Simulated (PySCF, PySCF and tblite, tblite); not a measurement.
# 3‐(trifluoromethyl)phenol (C7H5F3O): conformers and averaged spectra

Which conformers does 3‐(trifluoromethyl)phenol (C7H5F3O) (`Oc1cccc(C(F)(F)F)c1`) populate, and what do their averaged NMR parameters look like?

Computed with tblite 0.8.0 (tight binding) and PySCF 2.14.0 (DFT, with response routines of our own); each step states its level. Atoms count from 0 throughout.

### 1 The molecule as given

16 atoms, charge 0, multiplicity 1; geometry from: MMFF94s geometry.

Bonds of the start (Å): C10–H15 1.08, C1–C10 1.39, C1–C2 1.38, C2–C3 1.40, C2–H12 1.10, C3–C4 1.40, C3–H13 1.08, C4–C5 1.40, C4–H14 1.10, C5–C10 1.40, C5–C6 1.51, C6–F7 1.37, C6–F8 1.37, C6–F9 1.35, O0–C1 1.36, O0–H11 0.97.

### 2 GFN2-xTB relaxation, conformer 1

The job: settings as JSON, then the geometry in Å.

```
{"job": {"xc": "GFN2-xTB", "basis": "xTB", "kind": "relax"}, "charge": 0, "multiplicity": 1}
O     -2.564000    -1.322500     0.602700
C     -1.529500    -0.477800     0.351800
C     -1.754500     0.881700     0.425200
C     -0.724600     1.787900     0.169800
C      0.551200     1.299200    -0.115000
C      0.795800    -0.081500    -0.178500
C      2.174600    -0.595200    -0.527000
F      3.184300     0.229600    -0.107400
F      2.445800    -1.817600     0.032300
F      2.339400    -0.756500    -1.860400
C     -0.260100    -0.975800     0.060800
H     -2.270000    -2.241900     0.536300
H     -2.764200     1.254100     0.666100
H     -0.904900     2.850100     0.219000
H      1.353000     2.019300    -0.312100
H     -0.079700    -2.044000     0.025100
```

Started as:

```sh
OMP_NUM_THREADS=1 python ens_run.py task.json out
```

The driver reads the study from task.json and runs its stages one after another.

The program printed:

```text
step      E/eV     max force
  0    -974.24777    1.315
  1    -974.30355    0.585
  2    -974.31943    0.416
  3    -974.32863    0.215
  4    -974.33263    0.186
  5    -974.33566    0.145
  6    -974.33802    0.137
  7    -974.33996    0.129
  8    -974.34100    0.079
  9    -974.34150    0.062
 10    -974.34180    0.049
 11    -974.34198    0.027
 12    -974.34198    0.027
 13    -974.34203    0.019
 14    -974.34207    0.012
 15    -974.34209    0.011
 16    -974.34211    0.009
 17    -974.34211    0.008
 18    -974.34213    0.010
 19    -974.34213    0.009
 20    -974.34214    0.008
 21    -974.34215    0.006
 22    -974.34216    0.008
 23    -974.34217    0.010
 24    -974.34217    0.008
 25    -974.34218    0.006
 26    -974.34219    0.005
 27    -974.34219    0.007
 28    -974.34220    0.007
 29    -974.34221    0.005
 30    -974.34221    0.005
 31    -974.34222    0.004
 32    -974.34222    0.004
 33    -974.34222    0.003
```

Relaxing gained 0.094 eV and moved the atoms by 0.03 Å on average (rms).

**GFN2-xTB relaxation, conformer 2**

The job: settings as JSON, then the geometry in Å.

```
{"job": {"xc": "GFN2-xTB", "basis": "xTB", "kind": "relax"}, "charge": 0, "multiplicity": 1}
O      2.605600    -1.322200    -0.016000
C      1.525100    -0.466800    -0.028400
C      1.708800     0.904000    -0.080900
C      0.576900     1.743600    -0.098400
C     -0.704200     1.180000    -0.020300
C     -0.880500    -0.210700     0.045200
C     -2.254800    -0.811400     0.087700
F     -2.725900    -1.103700    -1.145500
F     -2.306800    -1.980100     0.800700
F     -3.185600     0.007700     0.664400
C      0.256600    -1.035700     0.042300
H      3.409500    -0.797900    -0.060500
H      2.683700     1.353300    -0.123600
H      0.703500     2.814600    -0.147100
H     -1.573600     1.849600    -0.034700
H      0.154100    -2.115300     0.103500
```

The program printed:

```text
step      E/eV     max force
  0    -974.21213    1.601
  1    -974.28169    0.618
  2    -974.29937    0.439
  3    -974.30874    0.229
  4    -974.31307    0.167
  5    -974.31553    0.145
  6    -974.31835    0.129
  7    -974.32052    0.134
  8    -974.32163    0.070
  9    -974.32208    0.051
 10    -974.32234    0.036
 11    -974.32234    0.036
 12    -974.32243    0.021
 13    -974.32253    0.022
 14    -974.32258    0.019
 15    -974.32262    0.015
 16    -974.32265    0.011
 17    -974.32267    0.011
 18    -974.32268    0.009
 19    -974.32269    0.011
 20    -974.32271    0.010
 21    -974.32272    0.009
 22    -974.32273    0.008
 23    -974.32274    0.006
 24    -974.32274    0.006
 25    -974.32275    0.007
 26    -974.32276    0.009
 27    -974.32276    0.007
 28    -974.32277    0.005
 29    -974.32277    0.006
 30    -974.32278    0.006
 31    -974.32278    0.006
 32    -974.32279    0.006
 33    -974.32279    0.004
 34    -974.32279    0.004
 35    -974.32280    0.004
 36    -974.32280    0.003
```

Gain 0.111 eV; displacement 0.03 Å root mean square.

### 3 DFT optimisation, start 1: PBE0-D3(BJ)/def2-SVP

The job: settings as JSON, then the geometry in Å.

```
{"job": {"kind": "geom", "xc": "PBE0", "basis": "def2-SVP", "d3": "d3bj", "grid": 1, "maxiter": 40}, "charge": 0, "multiplicity": 1}
O     -2.554716    -1.320324     0.600305
C     -1.515622    -0.490381     0.360224
C     -1.526585     0.770769     0.954920
C     -0.485941     1.650307     0.736535
C      0.581785     1.295427    -0.072579
C      0.590707     0.038775    -0.658584
C      1.721558    -0.355472    -1.564417
F      2.885498     0.220921    -1.231557
F      1.942926    -1.680533    -1.576506
F      1.486423    -0.009047    -2.847082
C     -0.450259    -0.855914    -0.454251
H     -2.274318    -2.241926     0.536053
H     -2.362413     1.034857     1.582529
H     -0.503209     2.624324     1.199611
H      1.398298     1.978540    -0.243767
H     -0.426285    -1.830780    -0.921385
```

The program printed:

```text
step      E/eV     max force
  0    -17507.30876   0.9479
  1    -17507.35986   1.1069
  2    -17507.35314   0.8508
  3    -17507.38065   0.3056
  4    -17507.38453   0.2773
  5    -17507.38498   0.6402
  6    -17507.38768   0.4106
  7    -17507.39050   0.0807
  8    -17507.39087   0.0756
  9    -17507.39100   0.0280
 10    -17507.39108   0.0054
```

It took 2.6 min on 1 thread of Arm Neoverse V2, shared host; peak memory 0.82 GiB.

Relaxing gained 0.082 eV and moved the atoms by 0.09 Å on average (rms).

### 4 DFT optimisation, start 2: PBE0-D3(BJ)/def2-SVP

The job: settings as JSON, then the geometry in Å.

```
{"job": {"kind": "geom", "xc": "PBE0", "basis": "def2-SVP", "d3": "d3bj", "grid": 1, "maxiter": 40}, "charge": 0, "multiplicity": 1}
O      2.581411    -1.318364    -0.012184
C      1.524728    -0.475228    -0.017019
C      1.567264     0.773809    -0.629605
C      0.458165     1.599558    -0.607450
C     -0.705987     1.197067     0.022109
C     -0.742176    -0.048424     0.635841
C     -2.007428    -0.516949     1.296691
F     -2.794235    -1.208182     0.446494
F     -1.783623    -1.331077     2.339063
F     -2.760907     0.493051     1.758693
C      0.357585    -0.889391     0.619176
H      3.408581    -0.823259    -0.062199
H      2.473717     1.096633    -1.123975
H      0.501923     2.565497    -1.085990
H     -1.572557     1.838051     0.044159
H      0.331712    -1.856744     1.094016
```

The program printed:

```text
step      E/eV     max force
  0    -17507.30275   0.9481
  1    -17507.34889   1.0101
  2    -17507.35107   0.6763
  3    -17507.37122   0.5573
  4    -17507.37115   0.4238
  5    -17507.37493   0.1597
  6    -17507.37556   0.7151
  7    -17507.37936   0.1187
  8    -17507.38045   0.1027
  9    -17507.38173   0.1458
 10    -17507.38207   0.0098
```

It took 2.6 min on 1 thread of Arm Neoverse V2, shared host; peak memory 0.82 GiB.

The energy fell by 0.079 eV, and the atoms moved 0.09 Å (root mean square).

### 5 Shieldings, conformer 1: wB97X-D/pcSseg-1 in chloroform

The job: settings as JSON, then the geometry in Å.

```
{"job": {"xc": "wB97X-D", "basis": "pcSseg-1", "solvent": "chloroform", "kind": "nmr", "pop": true}, "charge": 0, "multiplicity": 1}
O     -2.509355    -1.346077     0.702478
C     -1.490209    -0.512202     0.421533
C     -1.523102     0.770935     0.979658
C     -0.490018     1.664489     0.724706
C      0.585330     1.303232    -0.086561
C      0.609109     0.026269    -0.643500
C      1.723455    -0.362144    -1.575468
F      2.877505     0.219930    -1.239879
F      1.925111    -1.684524    -1.586930
F      1.453046     0.001411    -2.835090
C     -0.417713    -0.883184    -0.392822
H     -2.368589    -2.189416     0.258835
H     -2.369077     1.042311     1.613724
H     -0.522104     2.661669     1.169388
H      1.400040     2.001698    -0.281441
H     -0.375583    -1.884853    -0.828582
```

The program printed:

```text
coarse grid: 15048 points
cycle   1  E = -643.9574805798  dE =  2.464e+00  |g| = 1.083e+00  |ddm| = 3.997e+00
cycle   2  E = -643.9417898223  dE =  1.569e-02  |g| = 1.229e+00  |ddm| = 1.422e+00
cycle   3  E = -644.1681167777  dE = -2.263e-01  |g| = 7.161e-02  |ddm| = 7.468e-01
cycle   4  E = -644.1690002121  dE = -8.834e-04  |g| = 3.518e-02  |ddm| = 8.771e-02
cycle   5  E = -644.1692762439  dE = -2.760e-04  |g| = 7.809e-03  |ddm| = 4.165e-02
cycle   6  E = -644.1692908802  dE = -1.464e-05  |g| = 2.556e-03  |ddm| = 9.336e-03
cycle   7  E = -644.1692923857  dE = -1.505e-06  |g| = 5.468e-04  |ddm| = 2.869e-03
final grid: 151336 points
cycle   8  E = -644.2636222932  dE = -2.159e-04  |g| = 8.289e-03  |ddm| = 5.790e-02
cycle   9  E = -644.2636258330  dE = -3.540e-06  |g| = 7.537e-03  |ddm| = 1.282e-02
cycle  10  E = -644.2636330975  dE = -7.265e-06  |g| = 7.947e-04  |ddm| = 4.250e-03
cycle  11  E = -644.2636332170  dE = -1.195e-07  |g| = 4.054e-04  |ddm| = 1.188e-03
cycle  12  E = -644.2636332536  dE = -3.657e-08  |g| = 5.689e-05  |ddm| = 4.617e-04
cycle  13  E = -644.2636332549  dE = -1.330e-09  |g| = 3.020e-05  |ddm| = 1.170e-04
cycle  14  E = -644.2636332552  dE = -3.251e-10  |g| = 7.548e-06  |ddm| = 4.765e-05
converged SCF energy = -644.2636332552

GIAO shielding tensors (ppm)
atom      isotropic    diamagn.    paramagn.     s11        s22        s33       span
  0 O      217.587     389.285    -171.697    164.418    236.435    251.909     87.491
  1 C       20.587     255.723    -235.135    -72.151     11.240    122.673    194.824
  2 C       59.751     253.847    -194.095    -29.221     41.937    166.539    195.760
  3 C       46.271     254.722    -208.451    -63.876     26.853    175.836    239.711
  4 C       61.158     250.573    -189.416    -40.552     43.383    180.641    221.193
  5 C       45.025     266.269    -221.244    -50.622     33.202    152.495    203.118
  6 C       55.341     242.792    -187.451     49.837     53.546     62.639     12.802
  7 F      265.462     473.440    -207.979    190.768    256.983    348.634    157.866
  8 F      268.564     474.901    -206.337    192.597    261.654    351.440    158.842
  9 F      242.560     472.681    -230.121    161.411    239.731    326.538    165.127
 10 C       68.639     255.034    -186.395    -12.723     55.920    162.720    175.442
 11 H       26.446      31.586      -5.140     17.913     25.604     35.821     17.908
 12 H       23.995      29.241      -5.246     20.373     24.571     27.040      6.668
 13 H       23.616      29.422      -5.805     20.106     24.592     26.150      6.043
 14 H       23.911      31.043      -7.131     19.665     23.460     28.608      8.943
 15 H       24.183      32.646      -8.463     19.325     23.362     29.861     10.536
```

Wall time 40 s (1 thread of Arm Neoverse V2, shared host); peak memory 1.2 GiB.

Key values: HOMO -8.69 eV, LUMO 0.81 eV; dipole 2.06 D.

### 6 Single-point energy, conformer 1: CAM-B3LYP/def2-SVPD in chloroform

Changed since step 5:

```diff
@@ -1,2 +1,2 @@
-{"job": {"xc": "wB97X-D", "basis": "pcSseg-1", "solvent": "chloroform", "kind": "nmr", "pop": true}, "charge": 0, "multiplicity": 1}
+{"job": {"xc": "CAM-B3LYP", "basis": "def2-SVPD", "solvent": "chloroform", "kind": "sp"}, "charge": 0, "multiplicity": 1}
 O     -2.509355    -1.346077     0.702478
```

The program printed:

```text
coarse grid: 15048 points
cycle   1  E = -643.5467100118  dE =  2.303e+00  |g| = 1.024e+00  |ddm| = 1.269e+01
cycle   2  E = -643.4879797746  dE =  5.873e-02  |g| = 1.253e+00  |ddm| = 4.111e+00
cycle   3  E = -643.7428764132  dE = -2.549e-01  |g| = 8.228e-02  |ddm| = 2.439e+00
cycle   4  E = -643.7439488470  dE = -1.072e-03  |g| = 4.217e-02  |ddm| = 2.838e-01
cycle   5  E = -643.7443495112  dE = -4.007e-04  |g| = 9.360e-03  |ddm| = 1.421e-01
cycle   6  E = -643.7443678004  dE = -1.829e-05  |g| = 3.061e-03  |ddm| = 2.843e-02
cycle   7  E = -643.7443698428  dE = -2.042e-06  |g| = 4.529e-04  |ddm| = 8.124e-03
final grid: 151336 points
cycle   8  E = -643.8521440684  dE = -4.670e-05  |g| = 4.661e-03  |ddm| = 2.428e-01
cycle   9  E = -643.8521439884  dE =  7.998e-08  |g| = 5.084e-03  |ddm| = 2.142e-02
cycle  10  E = -643.8521482118  dE = -4.223e-06  |g| = 3.914e-04  |ddm| = 1.012e-02
cycle  11  E = -643.8521482374  dE = -2.553e-08  |g| = 2.045e-04  |ddm| = 1.950e-03
cycle  12  E = -643.8521482470  dE = -9.608e-09  |g| = 3.899e-05  |ddm| = 7.690e-04
cycle  13  E = -643.8521482473  dE = -3.665e-10  |g| = 1.206e-05  |ddm| = 1.428e-04
converged SCF energy = -643.8521482473
```

It took 27 s on 1 thread of Arm Neoverse V2, shared host; peak memory 1.4 GiB.

In short: HOMO -8.15 eV, LUMO 0.14 eV; dipole 2.14 D.

### 7 Shieldings, conformer 2: wB97X-D/pcSseg-1 in chloroform

The job: settings as JSON, then the geometry in Å.

```
{"job": {"xc": "wB97X-D", "basis": "pcSseg-1", "solvent": "chloroform", "kind": "nmr", "pop": false}, "charge": 0, "multiplicity": 1}
O      2.606629    -1.289836     0.101407
C      1.547750    -0.459508     0.051396
C      1.588673     0.782632    -0.590004
C      0.460011     1.598614    -0.604169
C     -0.717767     1.192303     0.015477
C     -0.751170    -0.050156     0.653020
C     -2.030390    -0.529133     1.285155
F     -2.796849    -1.182697     0.403172
F     -1.801094    -1.367274     2.300237
F     -2.758109     0.487892     1.757258
C      0.368729    -0.874844     0.677749
H      3.355538    -0.884078    -0.348392
H      2.511517     1.111598    -1.077755
H      0.505945     2.568295    -1.104863
H     -1.600700     1.832467     0.013470
H      0.349460    -1.840227     1.184661
```

The program printed:

```text
coarse grid: 15048 points
cycle   1  E = -643.9575057140  dE =  2.459e+00  |g| = 1.082e+00  |ddm| = 3.999e+00
cycle   2  E = -643.9442137485  dE =  1.329e-02  |g| = 1.222e+00  |ddm| = 1.352e+00
cycle   3  E = -644.1671629836  dE = -2.229e-01  |g| = 6.975e-02  |ddm| = 6.899e-01
cycle   4  E = -644.1680036386  dE = -8.407e-04  |g| = 3.355e-02  |ddm| = 8.453e-02
cycle   5  E = -644.1682517760  dE = -2.481e-04  |g| = 7.458e-03  |ddm| = 3.966e-02
cycle   6  E = -644.1682651776  dE = -1.340e-05  |g| = 2.397e-03  |ddm| = 8.758e-03
cycle   7  E = -644.1682665383  dE = -1.361e-06  |g| = 5.531e-04  |ddm| = 2.652e-03
final grid: 151336 points
cycle   8  E = -644.2636599849  dE = -1.986e-04  |g| = 7.979e-03  |ddm| = 5.607e-02
cycle   9  E = -644.2636631365  dE = -3.152e-06  |g| = 7.363e-03  |ddm| = 1.243e-02
cycle  10  E = -644.2636700388  dE = -6.902e-06  |g| = 7.305e-04  |ddm| = 4.247e-03
cycle  11  E = -644.2636701459  dE = -1.071e-07  |g| = 3.953e-04  |ddm| = 1.184e-03
cycle  12  E = -644.2636701815  dE = -3.567e-08  |g| = 5.655e-05  |ddm| = 4.432e-04
cycle  13  E = -644.2636701831  dE = -1.578e-09  |g| = 3.365e-05  |ddm| = 1.225e-04
cycle  14  E = -644.2636701835  dE = -4.452e-10  |g| = 8.256e-06  |ddm| = 5.292e-05
converged SCF energy = -644.2636701835

GIAO shielding tensors (ppm)
atom      isotropic    diamagn.    paramagn.     s11        s22        s33       span
  0 O      217.315     388.944    -171.629    164.277    236.907    250.762     86.485
  1 C       20.413     254.851    -234.438    -72.312     11.025    122.526    194.837
  2 C       61.751     257.869    -196.118    -25.251     50.950    159.555    184.806
  3 C       46.706     255.354    -208.648    -63.517     28.350    175.285    238.802
  4 C       61.353     250.633    -189.281    -40.425     43.921    180.562    220.987
  5 C       44.287     265.716    -221.429    -51.406     31.791    152.474    203.880
  6 C       55.238     242.940    -187.702     49.773     53.336     62.605     12.831
  7 F      243.213     474.218    -231.005    162.127    240.584    326.927    164.800
  8 F      267.228     473.594    -206.366    192.412    259.599    349.673    157.261
  9 F      265.509     472.794    -207.285    190.555    256.900    349.073    158.518
 10 C       66.362     250.478    -184.116    -16.766     46.758    169.095    185.861
 11 H       26.442      30.146      -3.704     18.096     24.797     36.434     18.338
 12 H       24.256      30.833      -6.578     20.530     25.024     27.212      6.683
 13 H       23.682      29.783      -6.101     20.137     24.655     26.255      6.118
 14 H       23.918      31.105      -7.187     19.650     23.508     28.595      8.945
 15 H       23.917      30.995      -7.077     19.191     22.995     29.566     10.375
```

Wall time 38 s (1 thread of Arm Neoverse V2, shared host); peak memory 1.3 GiB.

In short: HOMO -8.68 eV, LUMO 0.83 eV; dipole 4.81 D.

### 8 Single-point energy, conformer 2: CAM-B3LYP/def2-SVPD in chloroform

Changed since step 7:

```diff
@@ -1,2 +1,2 @@
-{"job": {"xc": "wB97X-D", "basis": "pcSseg-1", "solvent": "chloroform", "kind": "nmr", "pop": false}, "charge": 0, "multiplicity": 1}
+{"job": {"xc": "CAM-B3LYP", "basis": "def2-SVPD", "solvent": "chloroform", "kind": "sp"}, "charge": 0, "multiplicity": 1}
 O      2.606629    -1.289836     0.101407
```

The program printed:

```text
coarse grid: 15048 points
cycle   1  E = -643.5471008529  dE =  2.298e+00  |g| = 1.023e+00  |ddm| = 1.208e+01
cycle   2  E = -643.4911065769  dE =  5.599e-02  |g| = 1.247e+00  |ddm| = 4.155e+00
cycle   3  E = -643.7426780567  dE = -2.516e-01  |g| = 7.943e-02  |ddm| = 2.547e+00
cycle   4  E = -643.7436696774  dE = -9.916e-04  |g| = 4.012e-02  |ddm| = 2.787e-01
cycle   5  E = -643.7440268445  dE = -3.572e-04  |g| = 8.917e-03  |ddm| = 1.339e-01
cycle   6  E = -643.7440434257  dE = -1.658e-05  |g| = 2.965e-03  |ddm| = 2.756e-02
cycle   7  E = -643.7440453672  dE = -1.941e-06  |g| = 4.646e-04  |ddm| = 7.676e-03
final grid: 151336 points
cycle   8  E = -643.8521717172  dE = -4.674e-05  |g| = 4.374e-03  |ddm| = 1.600e-01
cycle   9  E = -643.8521718478  dE = -1.305e-07  |g| = 4.692e-03  |ddm| = 2.634e-02
cycle  10  E = -643.8521755171  dE = -3.669e-06  |g| = 3.916e-04  |ddm| = 1.112e-02
cycle  11  E = -643.8521755431  dE = -2.600e-08  |g| = 1.989e-04  |ddm| = 1.856e-03
cycle  12  E = -643.8521755523  dE = -9.221e-09  |g| = 3.809e-05  |ddm| = 7.762e-04
cycle  13  E = -643.8521755527  dE = -3.870e-10  |g| = 1.305e-05  |ddm| = 1.371e-04
converged SCF energy = -643.8521755527
```

It took 26 s on 1 thread of Arm Neoverse V2, shared host; peak memory 1.4 GiB.

This run: HOMO -8.14 eV, LUMO 0.14 eV; dipole 4.95 D.

### 9 Couplings, conformer 1: B3LYP/pcJ-1+pcSseg-1

The job: settings as JSON, then the geometry in Å.

```
{"job": {"xc": "B3LYP", "basis": {"default": "pcSseg-1", "H": "pcJ-1", "F": "pcJ-1"}, "nuclei": ["H", "F", "P", "Si", "B"], "kind": "j"}, "charge": 0, "multiplicity": 1}
O     -2.509355    -1.346077     0.702478
C     -1.490209    -0.512202     0.421533
C     -1.523102     0.770935     0.979658
C     -0.490018     1.664489     0.724706
C      0.585330     1.303232    -0.086561
C      0.609109     0.026269    -0.643500
C      1.723455    -0.362144    -1.575468
F      2.877505     0.219930    -1.239879
F      1.925111    -1.684524    -1.586930
F      1.453046     0.001411    -2.835090
C     -0.417713    -0.883184    -0.392822
H     -2.368589    -2.189416     0.258835
H     -2.369077     1.042311     1.613724
H     -0.522104     2.661669     1.169388
H      1.400040     2.001698    -0.281441
H     -0.375583    -1.884853    -0.828582
```

The program printed:

```text
coarse grid: 15048 points
cycle   1  E = -644.1853784548  dE =  2.037e+00  |g| = 1.100e+00  |ddm| = 4.011e+00
cycle   2  E = -643.9247835122  dE =  2.606e-01  |g| = 1.711e+00  |ddm| = 2.110e+00
cycle   3  E = -644.3856889921  dE = -4.609e-01  |g| = 1.536e-01  |ddm| = 1.435e+00
cycle   4  E = -644.3898701596  dE = -4.181e-03  |g| = 8.786e-02  |ddm| = 2.303e-01
cycle   5  E = -644.3917828006  dE = -1.913e-03  |g| = 2.194e-02  |ddm| = 9.511e-02
cycle   6  E = -644.3918968525  dE = -1.141e-04  |g| = 5.696e-03  |ddm| = 2.380e-02
cycle   7  E = -644.3919046286  dE = -7.776e-06  |g| = 1.829e-03  |ddm| = 6.757e-03
final grid: 151336 points
cycle   8  E = -644.4936676440  dE = -1.458e-04  |g| = 7.013e-03  |ddm| = 3.761e-02
cycle   9  E = -644.4936565144  dE =  1.113e-05  |g| = 1.035e-02  |ddm| = 1.375e-02
cycle  10  E = -644.4936768280  dE = -2.031e-05  |g| = 1.004e-03  |ddm| = 8.773e-03
cycle  11  E = -644.4936769895  dE = -1.615e-07  |g| = 4.607e-04  |ddm| = 1.226e-03
cycle  12  E = -644.4936770300  dE = -4.053e-08  |g| = 1.416e-04  |ddm| = 4.781e-04
cycle  13  E = -644.4936770349  dE = -4.895e-09  |g| = 3.208e-05  |ddm| = 1.576e-04
cycle  14  E = -644.4936770352  dE = -2.251e-10  |g| = 1.083e-05  |ddm| = 3.689e-05
converged SCF energy = -644.4936770352

Indirect spin-spin couplings (Hz)
  i      j    bonds     total        FC       PSO       DSO        SD
  7 F    8 F    2     63.704    35.706   -19.840    -0.274    48.112
  7 F    9 F    2     72.769    55.905   -33.028    -0.274    50.166
  7 F   12 H    6     -0.325    -0.221     0.762    -0.902     0.036
  7 F   14 H    4      1.728     1.781    -1.578     1.622    -0.097
  7 F   15 H    4     -1.075    -0.780     1.099    -1.193    -0.201
  8 F    9 F    2     71.110    53.634   -32.195    -0.257    49.928
  8 F   12 H    6     -0.197    -0.049     0.795    -0.928    -0.016
  8 F   13 H    5      1.438     1.509     0.998    -1.074     0.005
  8 F   14 H    4     -1.212    -0.902     1.114    -1.283    -0.140
  8 F   15 H    4      2.011     2.069    -1.833     1.873    -0.098
  9 F   12 H    6     -1.517    -1.841     0.835    -0.849     0.338
  9 F   13 H    5      1.052     1.008     0.752    -0.757     0.048
  9 F   14 H    4     -1.405    -1.760     0.544     0.063    -0.251
  9 F   15 H    4     -0.961    -1.314     0.698    -0.027    -0.319
 11 H   12 H    4     -0.425     0.011     2.311    -2.747         -
 11 H   13 H    5      0.353     0.641     1.429    -1.718         -
 11 H   15 H    4      0.276    -0.123    -2.290     2.689         -
 12 H   13 H    3      9.269     9.482     0.102    -0.315         -
 12 H   14 H    4      0.552     0.840     1.362    -1.650         -
 12 H   15 H    4      2.410     2.716     1.492    -1.798         -
 13 H   14 H    3      8.611     8.785    -0.018    -0.155         -
 14 H   15 H    4      1.141     1.463     1.450    -1.772         -
```

It took 69 s on 1 thread of Arm Neoverse V2, shared host; peak memory 1.2 GiB.

In short: HOMO -6.80 eV, LUMO -1.15 eV; dipole 1.83 D.

(Continued in part 2 of 2.)
